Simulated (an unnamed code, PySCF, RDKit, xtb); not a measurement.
**MoCl3F3: ranking a sample of isomers**

A sample of isomers of MoCl3F3 is drawn. Aim: find which of them has the lowest free energy at 298.15 K, then its properties. The sample is small against all isomers, and the most stable one of this formula need not be in it. One structure proposed beforehand is put among the starts (marked given), to see whether the search confirms or beats it.

Plan: many cheap relaxations first (GFN2-xTB), then density-functional screening, relaxation at PBE0-D4/def2-SVP, vibrations (at GFN2-xTB) and a final energy. The numbers are computed, not measured.

3 further runs of the same task are left out: 3 set aside as unsound or not needed.

## (1) Possible bonding patterns

Isomers were drawn by moving bonds and hydrogen atoms under normal valences; this is a sample, not all of them. O–O, O–halogen and N–halogen bonds and N–N–N chains are not drawn. That gives 1 candidate.

| label | SMILES | spin |
| --- | --- | --- |
| c728 | [F][Mo]([F])([F])([Cl])([Cl])[Cl] | singlet |

Candidates are built by distance geometry, with a force field where one applies, in up to four conformers (letters a to d). 6 more come from a given structure, shaken or with two atoms exchanged.

## (2) Cheap relaxation of all starts

All 8 starts are relaxed the same way. One of them, c516 (given structure with two atoms exchanged), in full:

The input, start.xyz:

```xyz
7
c516
Cl     1.536000     0.408100    -1.715500
Cl    -0.352500     2.276200     0.406600
Cl    -0.088100    -0.076900    -0.013600
F     -1.468100    -0.039700    -1.353300
F     -1.453600    -0.476700     1.365000
F      0.210900    -1.991200    -0.363700
Mo     1.676600    -0.167900     1.628800
```

Run with:

```bash
xtb start.xyz --gfn 2 --opt
```

Standard output, shortened:

```text
* xtb version 6.7.1
[...]
          :  # basis functions                  52          :
[...]
          :  # electrons                        48          :
[...]
          :  Hamiltonian                  GFN2-xTB          :
[...]
          :  net charge                          0          :
          :  unpaired electrons                  0          :
[...]
   *** convergence criteria satisfied after 165 iterations ***
[...]
   *** GEOMETRY OPTIMIZATION CONVERGED AFTER 34 ITERATIONS ***
[...]
   *** convergence criteria satisfied after 3 iterations ***
[...]
         ::                     SUMMARY                     ::
         :::::::::::::::::::::::::::::::::::::::::::::::::::::
         :: total energy             -30.166917694041 Eh    ::
         :: gradient norm              0.000905017003 Eh/a0 ::
         :: HOMO-LUMO gap              3.107125486830 eV    ::
         ::.................................................::
         :: SCC energy               -30.193258078191 Eh    ::
         :: -> isotropic ES            0.132916584150 Eh    ::
         :: -> anisotropic ES         -0.003362294463 Eh    ::
         :: -> anisotropic XC         -0.001863772097 Eh    ::
         :: -> dispersion             -0.009071635376 Eh    ::
         :: repulsion energy           0.026340384150 Eh    ::
         :: add. restraining           0.000000000000 Eh    ::
         :: total charge              -0.000000000000 e     ::
         :::::::::::::::::::::::::::::::::::::::::::::::::::::
[...]
        24        2.0000           -0.4869722             -13.2512 (HOMO)
        25                         -0.3727874             -10.1441 (LUMO)
[...]
     #   Z          covCN         q      C6AA      α(0)
     1  17 Cl       0.859    -0.102   102.290    15.472
     2  17 Cl       0.859    -0.102   102.288    15.472
     3  17 Cl       0.859    -0.103   102.320    15.475
     4   9 F        0.737    -0.304    12.372     4.154
     5   9 F        0.737    -0.304    12.375     4.155
     6   9 F        0.737    -0.303    12.366     4.153
     7  42 Mo       4.724     1.220   322.785    36.952
[...]
     #   Z sym  total        # sym  WBO       # sym  WBO       # sym  WBO
 ---------------------------------------------------------------------------
     1  17 Cl   1.563 --     7 Mo   1.262
     2  17 Cl   1.563 --     7 Mo   1.262
     3  17 Cl   1.561 --     7 Mo   1.261
     4   9 F    1.221 --     7 Mo   0.988
     5   9 F    1.221 --     7 Mo   0.988
     6   9 F    1.222 --     7 Mo   0.989
     7  42 Mo   6.750 --     2 Cl   1.262     1 Cl   1.262     3 Cl   1.261
                             6 F    0.989     4 F    0.988     5 F    0.988
 ---------------------------------------------------------------------------
[...]
molecular dipole:
                 x           y           z       tot (Debye)
 q only:        0.329       1.120      -0.592
   full:        0.294       0.990      -0.521       2.940
molecular quadrupole (traceless):
[...]
          | TOTAL ENERGY              -30.166917694041 Eh   |
          | GRADIENT NORM               0.000905017003 Eh/α |
          | HOMO-LUMO GAP               3.107125486830 eV   |
           -------------------------------------------------
[...]
```

## (3) Distinct minima at GFN2-xTB

8 of the 8 relaxations converged; 6 ended on a minimum already found. 2 distinct structures remain:

| label | start | SMILES after | spin | energy (kcal/mol) |
| --- | --- | --- | --- | --- |
| c034 | altered | [F][Mo]([F])([F])([Cl])([Cl])[Cl] | singlet | 0.0 |
| c728a | given | [F][Mo]([F])([F])([Cl])([Cl])[Cl] | singlet | 5.6 |

## (4) Single points on the low minima

A choice of the minima (the low ones first, few conformers of a pattern, up to a cap) and the lowest that fell apart get a single point at r2SCAN-D4/def2-SVP on the tight-binding geometry, and one at HF/STO-3G for comparison. The lowest singlets are also tried as triplets at the same geometry (label ending in t). The first, c728a:

The input, input.yaml:

```yaml
crystal:
  periodic: [false, false, false]
  atoms:
    - {symbol: Cl, position_ang: [1.425671, 0.348816, -1.627544]}
    - {symbol: Cl, position_ang: [-0.400663, 2.101006, 0.369413]}
    - {symbol: Cl, position_ang: [1.529070, -0.196730, 1.548134]}
    - {symbol: F, position_ang: [-1.348944, -0.051944, -1.211352]}
    - {symbol: F, position_ang: [-1.270448, -0.465901, 1.198640]}
    - {symbol: F, position_ang: [0.115567, -1.795564, -0.316767]}
    - {symbol: Mo, position_ang: [0.010947, -0.007782, -0.006225]}
basis:
  gaussian:
    orbitals: def2-SVP
total_charge: 0
hamiltonian:
  xc: r2scan
  dispersion: d4
scf:
  lower_state_search: off
output:
  orbitals: {seedname: orbitals}
```

Run with:

```bash
dft run input.yaml --threads 2 --pin off --max-ram 6090MiB --events-out events.jsonl --progress --plain --runs-dir runs
```

Standard output, shortened:

```text
Warning: RAYON_NUM_THREADS=2 ignored (pool sized by the plan → 2); use --threads N
Functional definition: r2SCAN
  name "r2SCAN"
[...]
1332 factors; their error is unknown
[...]
mean field -47557.30317987 eV, -1747.6986563622 hartree, gradient 4.0e-7 eV, S^2 0.000000; 0 other end points of the search recorded, 0 dependent functions left out
reference -47557.30320687 eV, -1747.6986573546 hartree; 46, 46 occupied and 81, 81 virtual orbitals, 1332 factors
Total energy: -47557.37434714 eV, -1747.7012717114 hartree
Checks for a lower state left out: stability, starts, cluster_reference, orbital_swaps, neighbouring_geometries, increment
```

Wall time 2 s (2 threads of Intel Xeon 6975P-C (Granite Rapids), shared host); peak memory 0.2 GiB.

Relative energies in kcal/mol, each column from its lowest structure that stays in one piece:

| label | SMILES | spin | GFN2-xTB | HF/STO-3G | r2SCAN-D4/def2-SVP |
| --- | --- | --- | --- | --- | --- |
| c034 | [F][Mo]([F])([F])([Cl])([Cl])[Cl] | singlet | 0.0 | 0.0 | 0.0 |
| c728a | [F][Mo]([F])([F])([Cl])([Cl])[Cl] | singlet | 5.6 | 11.8 | 0.9 |
| c034t | [F][Mo]([F])([F])([Cl])([Cl])[Cl] | triplet | – | – | 46.4 |

## (5) Refinement at PBE0-D4/def2-SVP

3 candidates are relaxed at PBE0-D4/def2-SVP (chosen among the lowest in one piece, with other spins of them). The first, c728a:

input.yaml, as its differences from that of step 4:

```diff
@@ -11,11 +11,5 @@
 basis:
-  gaussian:
-    orbitals: def2-SVP
-total_charge: 0
-hamiltonian:
-  xc: r2scan
-  dispersion: d4
-scf:
-  lower_state_search: off
-output:
-  orbitals: {seedname: orbitals}
+  gaussian: {orbitals: def2-SVP}
+hamiltonian: {xc: pbe0, dispersion: d4}
+scf: {lower_state_search: "off"}
+relax: {f_tol: 0.006}
```

Run with:

```bash
dft run input.yaml --threads 2 --pin off --max-ram 6090MiB --events-out events.jsonl --progress --plain --runs-dir runs
```

Standard output, shortened:

```text
Warning: RAYON_NUM_THREADS=2 ignored (pool sized by the plan → 2); use --threads N
[...]
Functional definition: PBE0
  name "PBE0"
[...]
1307 factors; integrals over basis functions are off by at most 1.6e-4 eV
[...]
mean field -47540.46041814 eV, -1747.0796962852 hartree, gradient 4.9e-6 eV, S^2 0.000000; 0 other end points of the search recorded, 0 dependent functions left out
[...]
reference -47540.46047438 eV, -1747.0796983521 hartree; 46, 46 occupied and 81, 81 virtual orbitals, 1307 factors
relax step   1: F+E_penalty+E_count = -47540.72821903 eV  Δ(F+E_penalty+E_count) = +0.000e0 eV  max|allowed force component| = 1.761e0 eV/Å  Δτ_max = 0.0000 Å  (18 SCF iters, accepted)
[...]
relax step   5: F+E_penalty+E_count = -47540.99352824 eV  Δ(F+E_penalty+E_count) = -1.861e-5 eV  max|allowed force component| = 1.017e-2 eV/Å  Δτ_max = 0.0008 Å  (16 SCF iters, accepted)
[...]
relax step   6: F+E_penalty+E_count = -47540.99353094 eV  Δ(F+E_penalty+E_count) = -2.701e-6 eV  max|allowed force component| = 1.728e-4 eV/Å  Δτ_max = 0.0002 Å  (16 SCF iters, accepted)
Total energy: -47540.99358732 eV, -1747.0992898913 hartree
Atom 0 at     1.469051     0.372693    -1.651901 Å, force     0.000013    -0.000018    -0.000046 eV/Å
Atom 1 at    -0.387629     2.153814     0.378040 Å, force    -0.000033     0.000019     0.000001 eV/Å
Atom 2 at     1.574220    -0.181902     1.576368 Å, force     0.000011    -0.000032     0.000024 eV/Å
Atom 3 at    -1.386058    -0.042914    -1.253148 Å, force    -0.000097     0.000031    -0.000149 eV/Å
Atom 4 at    -1.304668    -0.471684     1.243312 Å, force    -0.000103    -0.000015     0.000165 eV/Å
Atom 5 at     0.131034    -1.849104    -0.326496 Å, force     0.000060    -0.000158    -0.000039 eV/Å
Atom 6 at    -0.034749    -0.049003    -0.011876 Å, force     0.000150     0.000173     0.000044 eV/Å
Dipole moment:     0.247878     0.223753     0.030318 e Å
Checks for a lower state left out: stability, starts, cluster_reference, orbital_swaps, neighbouring_geometries, increment
```

Run time: 13 s. Hardware: 2 threads of Intel Xeon 6975P-C (Granite Rapids), shared host; peak memory 0.32 GiB.

Energy change by step (eV): 0.0000, -0.2522, -0.2640, -0.2653, -0.2653, -0.2653.

After the run. Bond lengths: Cl1–Mo7 2.265 Å, Cl2–Mo7 2.265 Å, Cl3–Mo7 2.265 Å, F4–Mo7 1.835 Å, F5–Mo7 1.835 Å, F6–Mo7 1.835 Å. Some angles: Cl1–Mo7–Cl2 92.7°, Cl1–Mo7–Cl3 92.7°, Cl1–Mo7–F4 89.9°, Cl1–Mo7–F5 176.2°, Cl1–Mo7–F6 89.9°, Cl2–Mo7–Cl3 92.7°, Cl2–Mo7–F4 89.9°, Cl2–Mo7–F5 89.9°, Cl2–Mo7–F6 176.2°, Cl3–Mo7–F4 176.2°.

## (6) Ranking at PBE0-D4/def2-SVP

| label | spin | r2SCAN-D4/def2-SVP (kcal/mol) | PBE0-D4/def2-SVP, relaxed (kcal/mol) | time |
| --- | --- | --- | --- | --- |
| c034 | singlet | 0.0 | 0.0 | 11 s |
| c728a | singlet | 0.9 | 1.1 | 13 s |
| c034t | triplet | 46.4 | 20.2 | 89 s |

c034: Bond lengths: Cl1–Mo7 2.267 Å, Cl2–Mo7 2.277 Å, Cl3–Mo7 2.277 Å, F4–Mo7 1.827 Å, F5–Mo7 1.837 Å, F6–Mo7 1.827 Å. Some angles: Cl1–Mo7–Cl2 91.5°, Cl1–Mo7–Cl3 91.5°, Cl1–Mo7–F4 91.2°, Cl1–Mo7–F5 180.0°, Cl1–Mo7–F6 91.2°, Cl2–Mo7–Cl3 177.0°, Cl2–Mo7–F4 90.0°, Cl2–Mo7–F5 88.5°, Cl2–Mo7–F6 90.0°, Cl3–Mo7–F4 90.0°.

c728a: Bond lengths: Cl1–Mo7 2.265 Å, Cl2–Mo7 2.265 Å, Cl3–Mo7 2.265 Å, F4–Mo7 1.835 Å, F5–Mo7 1.835 Å, F6–Mo7 1.835 Å. Some angles: Cl1–Mo7–Cl2 92.7°, Cl1–Mo7–Cl3 92.7°, Cl1–Mo7–F4 89.9°, Cl1–Mo7–F5 176.2°, Cl1–Mo7–F6 89.9°, Cl2–Mo7–Cl3 92.7°, Cl2–Mo7–F4 89.9°, Cl2–Mo7–F5 89.9°, Cl2–Mo7–F6 176.2°, Cl3–Mo7–F4 176.2°.

c034t: Bond lengths: Cl1–Mo7 2.449 Å, Cl2–Mo7 2.513 Å, Cl3–Mo7 2.249 Å, F4–Mo7 1.813 Å, F5–Mo7 1.841 Å, F6–Mo7 1.813 Å. Some angles: Cl1–Mo7–Cl2 65.1°, Cl1–Mo7–Cl3 98.0°, Cl1–Mo7–F4 86.7°, Cl1–Mo7–F5 166.6°, Cl1–Mo7–F6 86.7°, Cl2–Mo7–Cl3 163.2°, Cl2–Mo7–F4 83.2°, Cl2–Mo7–F5 101.5°, Cl2–Mo7–F6 83.1°, Cl3–Mo7–F4 96.4°.

## (7) Harmonic analysis of the finalists

The lowest few in one piece go on as finalists. In this search the thermal terms come from GFN2-xTB at its own nearest minimum. The first, c728a:

The input, start.xyz:

```xyz
7
c728a
Cl     1.469051     0.372693    -1.651901
Cl    -0.387629     2.153814     0.378040
Cl     1.574220    -0.181902     1.576368
F     -1.386058    -0.042914    -1.253148
F     -1.304668    -0.471684     1.243312
F      0.131034    -1.849104    -0.326496
Mo    -0.034749    -0.049003    -0.011876
```

Run with:

```bash
xtb start.xyz --gfn 2 --ohess tight
```

Standard output, shortened:

```text
* xtb version 6.7.1
[...]
          :  # basis functions                  52          :
[...]
          :  # electrons                        48          :
[...]
          :  Hamiltonian                  GFN2-xTB          :
[...]
          :  net charge                          0          :
          :  unpaired electrons                  0          :
[...]
   *** convergence criteria satisfied after 13 iterations ***
[...]
   *** GEOMETRY OPTIMIZATION CONVERGED AFTER 8 ITERATIONS ***
[...]
   *** convergence criteria satisfied after 3 iterations ***
[...]
         ::                     SUMMARY                     ::
         :::::::::::::::::::::::::::::::::::::::::::::::::::::
         :: total energy             -30.166920014610 Eh    ::
         :: gradient norm              0.000206760068 Eh/a0 ::
         :: HOMO-LUMO gap              3.113196357720 eV    ::
         ::.................................................::
         :: SCC energy               -30.193360213411 Eh    ::
         :: -> isotropic ES            0.132945206405 Eh    ::
         :: -> anisotropic ES         -0.003374224791 Eh    ::
         :: -> anisotropic XC         -0.001874923025 Eh    ::
         :: -> dispersion             -0.009072558916 Eh    ::
         :: repulsion energy           0.026440198801 Eh    ::
         :: add. restraining           0.000000000000 Eh    ::
         :: total charge               0.000000000000 e     ::
         :::::::::::::::::::::::::::::::::::::::::::::::::::::
[...]
        24        2.0000           -0.4869861             -13.2516 (HOMO)
        25                         -0.3725782             -10.1384 (LUMO)
[...]
     #   Z          covCN         q      C6AA      α(0)
     1  17 Cl       0.859    -0.103   102.302    15.473
     2  17 Cl       0.859    -0.103   102.298    15.473
     3  17 Cl       0.859    -0.103   102.299    15.473
     4   9 F        0.737    -0.304    12.373     4.154
     5   9 F        0.737    -0.304    12.371     4.154
     6   9 F        0.737    -0.304    12.373     4.154
     7  42 Mo       4.724     1.220   322.773    36.951
[...]
          | TOTAL ENERGY              -30.166920014618 Eh   |
          | TOTAL ENTHALPY            -30.146636277400 Eh   |
          | TOTAL FREE ENERGY         -30.192425732422 Eh   |
          | GRADIENT NORM               0.000206775550 Eh/α |
[...]
```

## (8) Zero-point energy and free-energy terms

As xtb prints them, at 298.15 K, with its own treatment of low modes:

| label | SMILES | spin | lowest mode (cm⁻¹) | zero-point (kcal/mol) | G − E (kcal/mol) |
| --- | --- | --- | --- | --- | --- |
| c034 | [F][Mo]([F])([F])([Cl])([Cl])[Cl] | singlet | 87 | 6.0 | -16.4 |
| c728a | [F][Mo]([F])([F])([Cl])([Cl])[Cl] | singlet | 128 | 5.9 | -16.0 |
| c034t | [F][Mo]([F])([F])([Cl])([Cl])[Cl] | triplet | 64 | 5.4 | -18.5 |

## (9) Last filter: a higher level

Each finalist gets a single point at CCSD(T)/def2-SVP + MP2/def2-TZVPP - MP2/def2-SVP.

c034, CCSD(T)/def2-SVP:

The input, input.yaml:

```yaml
crystal:
  periodic: [false, false, false]
  atoms:
    - symbol: Cl
      position_ang: [1.542025, 0.189372, -1.617904]
    - symbol: Cl
      position_ang: [-1.379538, 1.490901, -1.012176]
    - symbol: Cl
      position_ang: [1.268323, -1.527060, 1.134402]
    - symbol: F
      position_ang: [0.757177, 1.342127, 0.970941]
    - symbol: F
      position_ang: [-1.275518, -0.176464, 1.343051]
    - symbol: F
      position_ang: [-0.837008, -1.374260, -0.881663]
    - symbol: Mo
      position_ang: [-0.014259, -0.012717, 0.017649]
basis:
  gaussian:
    orbitals: def2-SVP
total_charge: 0
correlation:
  method: ccsd_t
  frozen_orbitals: {F: 1, Mo: 0, Cl: 5}
```

Run with:

```bash
dft run input.yaml --threads 2 --pin off --max-ram 6090MiB --events-out events.jsonl --progress --plain --runs-dir runs
```

Standard output, shortened:

```text
Warning: RAYON_NUM_THREADS=2 ignored (pool sized by the plan → 2); use --threads N
Functional definition: HF
  name "HF"
[...]
1179 factors; integrals over basis functions are off by at most 6.6e-4 eV
[...]
mean field -47448.24300483 eV, -1743.6907688532 hartree, gradient 2.7e-6 eV, S^2 0.000000; 3 other end points of the search recorded, 0 dependent functions left out
18 core orbitals not correlated: weight in the atoms' cores, before any rotation towards them, 1.000 or more for the frozen orbitals, at most 0.000 for the correlated occupied ones
reference -47448.24300483 eV, -1743.6907688532 hartree; 28, 28 occupied and 81, 81 virtual orbitals, 1179 factors
second order -39.32826757 eV of doubles, -0.00000000 eV of singles
cycle   1  -35.48326889 eV  change     3.8e0 eV  update   4.0e-1
[...]
cycle  14  -38.09182340 eV  change    9.8e-6 eV  update   2.2e-5
perturbative correction -1.90919876 eV, -0.0701617603 hartree
Total energy: -47488.24402698 eV, -1745.1607793038 hartree
```

It took 30 s on 2 threads of Intel Xeon 6975P-C (Granite Rapids), shared host; peak memory 0.89 GiB.

## (10) c034 at MP2/def2-TZVPP

input.yaml, as its differences from that of step 9:

```diff
@@ -19,6 +19,6 @@
   gaussian:
-    orbitals: def2-SVP
+    orbitals: def2-TZVPP
 total_charge: 0
 correlation:
-  method: ccsd_t
+  method: mp2
   frozen_orbitals: {F: 1, Mo: 0, Cl: 5}
```

Run with:

```bash
dft run input.yaml --threads 2 --pin off --max-ram 6090MiB --events-out events.jsonl --progress --plain --runs-dir runs
```

Standard output, shortened:

```text
Warning: RAYON_NUM_THREADS=2 ignored (pool sized by the plan → 2); use --threads N
[... 2 set-up lines as earlier in the session ...]
[...]
1771 factors; integrals over basis functions are off by at most 6.3e-4 eV
[...]
mean field -47472.83747287 eV, -1744.5945988829 hartree, gradient 2.0e-6 eV, S^2 0.000000; 1 other end points of the search recorded, 0 dependent functions left out
18 core orbitals not correlated: weight in the atoms' cores, before any rotation towards them, 1.000 or more for the frozen orbitals, at most 0.000 for the correlated occupied ones
reference -47472.83747287 eV, -1744.5945988829 hartree; 28, 28 occupied and 229, 229 virtual orbitals, 1771 factors
second order -53.26338375 eV of doubles, -0.00000000 eV of singles
Total energy: -47526.10085662 eV, -1746.5519921327 hartree
```

It took 13 s on 2 threads of Intel Xeon 6975P-C (Granite Rapids), shared host; peak memory 0.9 GiB.

## (11) c728a at CCSD(T)/def2-SVP

The input, input.yaml:

```yaml
basis:
  gaussian:
    orbitals: def2-SVP
crystal:
  periodic: [false, false, false]
  atoms:
    - symbol: Cl
      position_ang: [1.469051, 0.372693, -1.651901]
    - symbol: Cl
      position_ang: [-0.387629, 2.153814, 0.378040]
    - symbol: Cl
      position_ang: [1.574220, -0.181902, 1.576368]
    - symbol: F
      position_ang: [-1.386058, -0.042914, -1.253148]
    - symbol: F
      position_ang: [-1.304668, -0.471684, 1.243312]
    - symbol: F
      position_ang: [0.131034, -1.849104, -0.326496]
    - symbol: Mo
      position_ang: [-0.034749, -0.049003, -0.011876]
correlation:
  method: ccsd_t
  frozen_orbitals: {F: 1, Mo: 0, Cl: 5}
```

Run with:

```bash
dft run input.yaml --threads 2 --pin off --max-ram 6090MiB --events-out events.jsonl --progress --plain --runs-dir runs
```

Standard output, shortened:

```text
Warning: RAYON_NUM_THREADS=2 ignored (pool sized by the plan → 2); use --threads N
[... 2 set-up lines as earlier in the session ...]
[...]
1179 factors; integrals over basis functions are off by at most 7.8e-4 eV
[...]
mean field -47448.15413986 eV, -1743.6875031259 hartree, gradient 6.9e-6 eV, S^2 0.000000; 0 other end points of the search recorded, 0 dependent functions left out
18 core orbitals not correlated: weight in the atoms' cores, before any rotation towards them, 1.000 or more for the frozen orbitals, at most 0.000 for the correlated occupied ones
reference -47448.15413986 eV, -1743.6875031259 hartree; 28, 28 occupied and 81, 81 virtual orbitals, 1179 factors
second order -39.42244729 eV of doubles, -0.00000000 eV of singles
cycle   1  -35.44812735 eV  change     4.0e0 eV  update   4.0e-1
[...]
cycle  13  -38.11835520 eV  change   -2.4e-5 eV  update   1.8e-5
perturbative correction -1.92570714 eV, -0.0707684323 hartree
Total energy: -47488.19820221 eV, -1745.1590952742 hartree
```

Run time: 27 s. Hardware: 2 threads of Intel Xeon 6975P-C (Granite Rapids), shared host; peak memory 0.88 GiB.

(Part 1 of 2 ends here.)
